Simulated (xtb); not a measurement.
**GaAlNH5 (SMILES [NH2][AlH][GaH2]): GFN0-xTB**

Aim: a geometry optimisation of GaAlNH5. 

The results are computed with xtb 6.7.1.

1 further run of the same task is left out (set aside as unsound or not needed).

### Step 1. The structure to begin with

The species is GaAlNH5 (8 atoms), meant as a singlet with charge 0. SMILES: `[NH2][AlH][GaH2]`. All atoms were displaced at random from a relaxed shape. The run starts from this shape.

Bond lengths: N1–Al2 1.836 Å, Al2–Ga3 2.465 Å, N1–H4 0.919 Å, N1–H5 1.044 Å, Al2–H6 1.411 Å, Ga3–H7 1.698 Å, Ga3–H8 1.537 Å. Angles: N1–Al2–Ga3 104.1°, N1–Al2–H6 128.0°, Ga3–Al2–H6 127.8°, Al2–N1–H4 130.5°, Al2–N1–H5 125.2°, Al2–Ga3–H7 128.0°, Al2–Ga3–H8 129.5°, H4–N1–H5 103.3°, H7–Ga3–H8 101.3°.

### Step 2. A geometry optimisation at GFN0-xTB

Contents of .CHRG:

```
0
```

Contents of .UHF:

```
0
```

Contents of start.xyz:

```xyz
8
AlGaH5N
N     -1.01530     0.88330    -0.97252
Al    -0.04036     0.95417     0.58130
Ga     1.05413    -1.25165     0.70284
H     -1.64784     0.27899    -1.25346
H     -1.10037     1.65898    -1.66557
H     -0.00355     1.99121     1.53800
H      2.56946    -1.70113     0.08323
H      0.45344    -2.62314     1.05088
```

On the command line:

```
$ xtb start.xyz -o crude --gfn 0 --parallel 1 | tee xtb.out
```

Standard output:

```text
* xtb version 6.7.1
   ID    Z sym.   atoms
    1    7 N      1
    2   13 Al     2
    3   31 Ga     3
    4    1 H      4-8

           -------------------------------------------------
          |                Calculation Setup                |
           -------------------------------------------------

          program call               : xtb start.xyz -o crude --gfn 0 --parallel 1
          coordinate file            : start.xyz
          omp threads                :                     1

           -------------------------------------------------
          |                 G F N 0 - x T B                 |
           -------------------------------------------------

      * Hamiltonian:
        H0-scaling (s, p, d)           2.000000    2.486800    2.270000
        zeta-weighting                 1.000000
      * Dispersion:
        s8                             2.850000
        a1                             0.800000
        a2                             4.600000
        s9                             0.000000
      * Repulsion:
        kExp                           1.500000
        rExp                           1.000000
      * Coulomb:
        alpha                          0.000000
        third order                    atomic
        anisotropic                    false
      * Polar bond correction:
        rad-shift                      0.053700
        strength                      -0.012900
        en-exp                         3.484700
        en-scale                       0.509700

          ...................................................
          :                      SETUP                      :
          :.................................................:
          :  # basis functions                  34          :
          :  # atomic orbitals                  32          :
          :  # shells                           18          :
          :  # electrons                        16          :
          :  electronic temp.          300.0000000     K    :
          :  accuracy                    1.0000000          :
          :  -> integral cutoff          0.2500000E+02      :
          :  -> integral neglect         0.1000000E-07      :
          ...................................................
  Checking positiv definite overlap ...  done.

         #    Occupation            Energy/Eh            Energy/eV
      -------------------------------------------------------------
         1        2.0000           -0.6917914             -18.8246
         2        2.0000           -0.5610957             -15.2682
         3        2.0000           -0.5291459             -14.3988
[... 9 lines of this table left out ...]
        13                         -0.1437458              -3.9115
       ...                                ...                  ...
        32                          6.7767874             184.4058
      -------------------------------------------------------------
                  HL-Gap            0.1411306 Eh            3.8404 eV
             Fermi-level            0.0000000 Eh            0.0000 eV

 EHT (total)                   0 d,  0 h,  0 min,  0.002 sec
 EHT setup                      ...        0 min,  0.000 sec (  2.959%)
 Coordination number            ...        0 min,  0.000 sec (  1.522%)
 EEQ model density              ...        0 min,  0.000 sec (  1.218%)
 D4 Dispersion                  ...        0 min,  0.000 sec (  5.192%)
 Integral evaluation            ...        0 min,  0.000 sec ( 30.228%)
 Cholesky factorization         ...        0 min,  0.000 sec (  0.962%)
 Zeroth order Hamiltonian       ...        0 min,  0.000 sec ( 10.295%)
 Gradient calculation           ...        0 min,  0.001 sec ( 44.773%)

         :::::::::::::::::::::::::::::::::::::::::::::::::::::
         ::                     SUMMARY                     ::
         :::::::::::::::::::::::::::::::::::::::::::::::::::::
         :: total energy              -8.284708269352 Eh    ::
         :: gradient norm              0.176223778509 Eh/a0 ::
         :: HOMO-LUMO gap              3.840358584361 eV    ::
         ::.................................................::
         :: H0 energy                 -8.245045742278 Eh    ::
         :: repulsion energy           0.091278899369 Eh    ::
         :: electrostat energy        -0.129544685472 Eh    ::
         :: -> Gsolv                   0.000000000000 Eh    ::
         ::    -> Gsasa                0.000000000000 Eh    ::
         ::    -> Gshift               0.000000000000 Eh    ::
         :: dispersion energy         -0.001396740970 Eh    ::
         :: short-range corr.          0.000000000000 Eh    ::
         :: add. restraining           0.000000000000 Eh    ::
         :: total charge              -0.000000000000 e     ::
         :::::::::::::::::::::::::::::::::::::::::::::::::::::

[... 26 lines left out ...]
          :   energy convergence         0.5000000E-03 Eh   :
          :   grad. convergence          0.1000000E-01 Eh/α :
[... 20 lines left out ...]
 * total energy  :    -8.2847083 Eh     change        0.0000000E+00 Eh
[... 8 lines left out ...]
 * total energy  :    -8.3039905 Eh     change       -0.1928225E-01 Eh
[... 8 lines left out ...]
 * total energy  :    -8.3085751 Eh     change       -0.4584540E-02 Eh
[... 8 lines left out ...]
 * total energy  :    -8.3099121 Eh     change       -0.1337032E-02 Eh
[... 8 lines left out ...]
 * total energy  :    -8.3105868 Eh     change       -0.6747517E-03 Eh
[... 8 lines left out ...]
 * total energy  :    -8.3113187 Eh     change       -0.7318116E-03 Eh
[... 8 lines left out ...]
 * total energy  :    -8.3120961 Eh     change       -0.7774663E-03 Eh
[... 8 lines left out ...]
 * total energy  :    -8.3124524 Eh     change       -0.3562967E-03 Eh
[... 8 lines left out ...]
 * total energy  :    -8.3126454 Eh     change       -0.1930278E-03 Eh
[... 8 lines left out ...]
 * total energy  :    -8.3128438 Eh     change       -0.1983783E-03 Eh
[... 8 lines left out ...]
 * total energy  :    -8.3129205 Eh     change       -0.7665823E-04 Eh
[... 8 lines left out ...]
 * total energy  :    -8.3131087 Eh     change       -0.1882593E-03 Eh
[... 4 lines left out ...]
   *** GEOMETRY OPTIMIZATION CONVERGED AFTER 12 ITERATIONS ***
[... 2 lines left out ...]
 total energy gain   :        -0.0284005 Eh      -17.8216 kcal/mol
[... 15 lines left out ...]
 final structure:
[... 31 lines left out ...]
          |                Final Singlepoint                |
[... 16 lines left out ...]
         #    Occupation            Energy/Eh            Energy/eV
      -------------------------------------------------------------
         1        2.0000           -0.6898951             -18.7730
         2        2.0000           -0.5635699             -15.3355
         3        2.0000           -0.5271559             -14.3446
[... 9 lines of this table left out ...]
        13                         -0.1474334              -4.0119
       ...                                ...                  ...
        32                          8.4455942             229.8163
      -------------------------------------------------------------
                  HL-Gap            0.1476817 Eh            4.0186 eV
             Fermi-level            0.0000000 Eh            0.0000 eV

 EHT (total)                   0 d,  0 h,  0 min,  0.001 sec
 EHT setup                      ...        0 min,  0.000 sec (  1.498%)
 Coordination number            ...        0 min,  0.000 sec (  0.545%)
 EEQ model density              ...        0 min,  0.000 sec (  1.307%)
 D4 Dispersion                  ...        0 min,  0.000 sec (  3.377%)
 Integral evaluation            ...        0 min,  0.000 sec ( 32.129%)
 Cholesky factorization         ...        0 min,  0.000 sec (  0.510%)
 Zeroth order Hamiltonian       ...        0 min,  0.000 sec (  8.175%)
 Gradient calculation           ...        0 min,  0.001 sec ( 49.811%)

         :::::::::::::::::::::::::::::::::::::::::::::::::::::
         ::                     SUMMARY                     ::
         :::::::::::::::::::::::::::::::::::::::::::::::::::::
         :: total energy              -8.313108738181 Eh    ::
         :: gradient norm              0.004089388209 Eh/a0 ::
         :: HOMO-LUMO gap              4.018623286560 eV    ::
         ::.................................................::
         :: H0 energy                 -8.253324694421 Eh    ::
         :: repulsion energy           0.064659550768 Eh    ::
         :: electrostat energy        -0.123106146617 Eh    ::
         :: -> Gsolv                   0.000000000000 Eh    ::
         ::    -> Gsasa                0.000000000000 Eh    ::
         ::    -> Gshift               0.000000000000 Eh    ::
         :: dispersion energy         -0.001337447911 Eh    ::
         :: short-range corr.          0.000000000000 Eh    ::
         :: add. restraining           0.000000000000 Eh    ::
         :: total charge               0.000000000000 e     ::
         :::::::::::::::::::::::::::::::::::::::::::::::::::::

           -------------------------------------------------
          |                Property Printout                |
           -------------------------------------------------

    * Orbital Energies and Occupations

         #    Occupation            Energy/Eh            Energy/eV
      -------------------------------------------------------------
         1        2.0000           -0.6898951             -18.7730
         2        2.0000           -0.5635699             -15.3355
         3        2.0000           -0.5271559             -14.3446
[... 15 lines of this table left out ...]
        19                         -0.0456190              -1.2414
       ...                                ...                  ...
        32                          8.4455942             229.8163
      -------------------------------------------------------------
                  HL-Gap            0.1476817 Eh            4.0186 eV
             Fermi-level            0.0000000 Eh            0.0000 eV

     #   Z          covCN         q      C6AA      α(0)
     1   7 N        2.503    -1.247    65.502    12.113
     2  13 Al       2.590     0.337   139.396    23.066
     3  31 Ga       2.665     0.328   245.495    34.312
[... 4 lines of this table left out ...]
     8   1 H        0.866    -0.084     5.076     3.529

 Mol. C6AA /au·bohr⁶  :       1849.320418
 Mol. C8AA /au·bohr⁸  :     118775.962343
 Mol. α(0) /au        :         81.829392

Wiberg/Mayer (AO) data.
largest (>0.10) Wiberg bond orders for each atom

 ---------------------------------------------------------------------------
     #   Z sym  total        # sym  WBO       # sym  WBO       # sym  WBO
 ---------------------------------------------------------------------------
     1   7 N    2.857 --     5 H    0.967     4 H    0.961     2 Al   0.891
     2  13 Al   2.818 --     3 Ga   0.973     1 N    0.891     6 H    0.835
     3  31 Ga   2.560 --     2 Al   0.973     8 H    0.781     7 H    0.764
[... 4 lines of this table left out ...]
     8   1 H    0.832 --     3 Ga   0.781
 ---------------------------------------------------------------------------

Topologies differ in total number of bonds
Writing topology from bond orders to xtbtopo.mol

 dipole moment from electron density (au)
     X       Y       Z
  -0.9866   0.0874  -0.4976  total (Debye):    2.817

           -------------------------------------------------
          |                Geometry Summary                 |
           -------------------------------------------------

      molecular mass/u    :      115.7510116
   center of mass at/Å    :        0.5014053      -0.5621101       0.3979839
  moments of inertia/u·Å² :        0.2081835E+02   0.2574722E+03   0.2721470E+03
rotational constants/cm⁻¹ :        0.8097488E+00   0.6547361E-01   0.6194311E-01

 * 5 selected distances

     #   Z          #   Z                                           value/Å
     1   7 N        2  13 Al                                      1.8094555
     2  13 Al       3  31 Ga                                      2.3505114 (max)
     1   7 N        4   1 H                                       1.0129769
     1   7 N        5   1 H                                       1.0092481 (min)
     2  13 Al       6   1 H                                       1.6049511

 * 4 distinct bonds (by element types)

   Z      Z             #   av. dist./Å        max./Å        min./Å
   1 H    7 N           2     1.0111125     1.0129769     1.0092481
   1 H   13 Al          1     1.6049511     1.6049511     1.6049511
   7 N   13 Al          1     1.8094555     1.8094555     1.8094555
  13 Al  31 Ga          1     2.3505114     2.3505114     2.3505114

optimized geometry written to: xtbopt.xyz

           -------------------------------------------------
          | TOTAL ENERGY               -8.313108738181 Eh   |
          | GRADIENT NORM               0.004089388209 Eh/α |
          | HOMO-LUMO GAP               4.018623286560 eV   |
           -------------------------------------------------

------------------------------------------------------------------------
------------------------------------------------------------------------
 total:
 * wall-time:     0 d,  0 h,  0 min,  0.026 sec
 *  cpu-time:     0 d,  0 h,  0 min,  0.026 sec
 * ratio c/w:     1.000 speedup
 SCF:
 * wall-time:     0 d,  0 h,  0 min,  0.002 sec
 *  cpu-time:     0 d,  0 h,  0 min,  0.002 sec
 * ratio c/w:     1.000 speedup
 ANC optimizer:
 * wall-time:     0 d,  0 h,  0 min,  0.018 sec
 *  cpu-time:     0 d,  0 h,  0 min,  0.018 sec
 * ratio c/w:     1.000 speedup
```

Standard error:

```text
normal termination of xtb
```

It also wrote xtbopt.xyz:

```text
8
 energy: -8.313108738181 gnorm: 0.004089388209 xtb: 6.7.1
N           -1.23176581703525        1.06754598566132       -0.98486332295735
Al          -0.08141891065531        0.60886462075475        0.33439476707050
Ga           1.10445244391851       -1.38176605771304        0.72936474594514
H           -1.70234610079262        0.39326658963310       -1.57649116726735
H           -1.52634527879527        1.97363298149378       -1.31774607193833
H            0.15828765920869        2.00097097393655        1.09626629566182
H            2.70297197192348       -1.61890053196376        0.36733475189107
H            0.84577403222802       -2.85288456180316        1.41644000159421
```

It took 0.046 s on 1 thread of Intel Xeon 6975P-C (Granite Rapids), shared host.

Steps, from the record of the run:

```
step  energy from the first frame kept (eV)
   0                                 0.0000
   1                                -0.5247
   2                                -0.6494
   3                                -0.6858
   4                                -0.7042
   5                                -0.7241
   6                                -0.7453
   7                                -0.7550
   8                                -0.7602
   9                                -0.7656
  10                                -0.7677
  11                                -0.7728
```

After the run. Bond lengths: N1–Al2 1.809 Å, Al2–Ga3 2.351 Å, N1–H4 1.013 Å, N1–H5 1.009 Å, Al2–H6 1.605 Å, Ga3–H7 1.656 Å, Ga3–H8 1.644 Å. Angles: N1–Al2–Ga3 131.1°, N1–Al2–H6 102.8°, Ga3–Al2–H6 125.4°, Al2–N1–H4 123.5°, Al2–N1–H5 130.8°, Al2–Ga3–H7 124.9°, Al2–Ga3–H8 138.5°, H4–N1–H5 105.6°, H7–Ga3–H8 96.6°.

### Step 3. What came out

At GFN0-xTB:

| quantity | value |
| --- | --- |
| total energy at the end | -8.31311 Eh |
| dipole moment | 2.82 D |
| HOMO energy | -11.15 eV |
| LUMO energy | -7.13 eV |
| HOMO–LUMO gap | 4.02 eV |
| dispersion energy | -3.51 kJ/mol |
| mean polarisability (D4 model) | 81.8 bohr³ |

What this shows: At the final geometry: Bond lengths: N1–Al2 1.809 Å, Al2–Ga3 2.351 Å, N1–H4 1.013 Å, N1–H5 1.009 Å, Al2–H6 1.605 Å, Ga3–H7 1.656 Å, Ga3–H8 1.644 Å. Angles: N1–Al2–Ga3 131.1°, N1–Al2–H6 102.8°, Ga3–Al2–H6 125.4°, Al2–N1–H4 123.5°, Al2–N1–H5 130.8°, Al2–Ga3–H7 124.9°, Al2–Ga3–H8 138.5°, H4–N1–H5 105.6°, H7–Ga3–H8 96.6°. The optimisation took 12 steps and changed the energy by -0.773 eV.
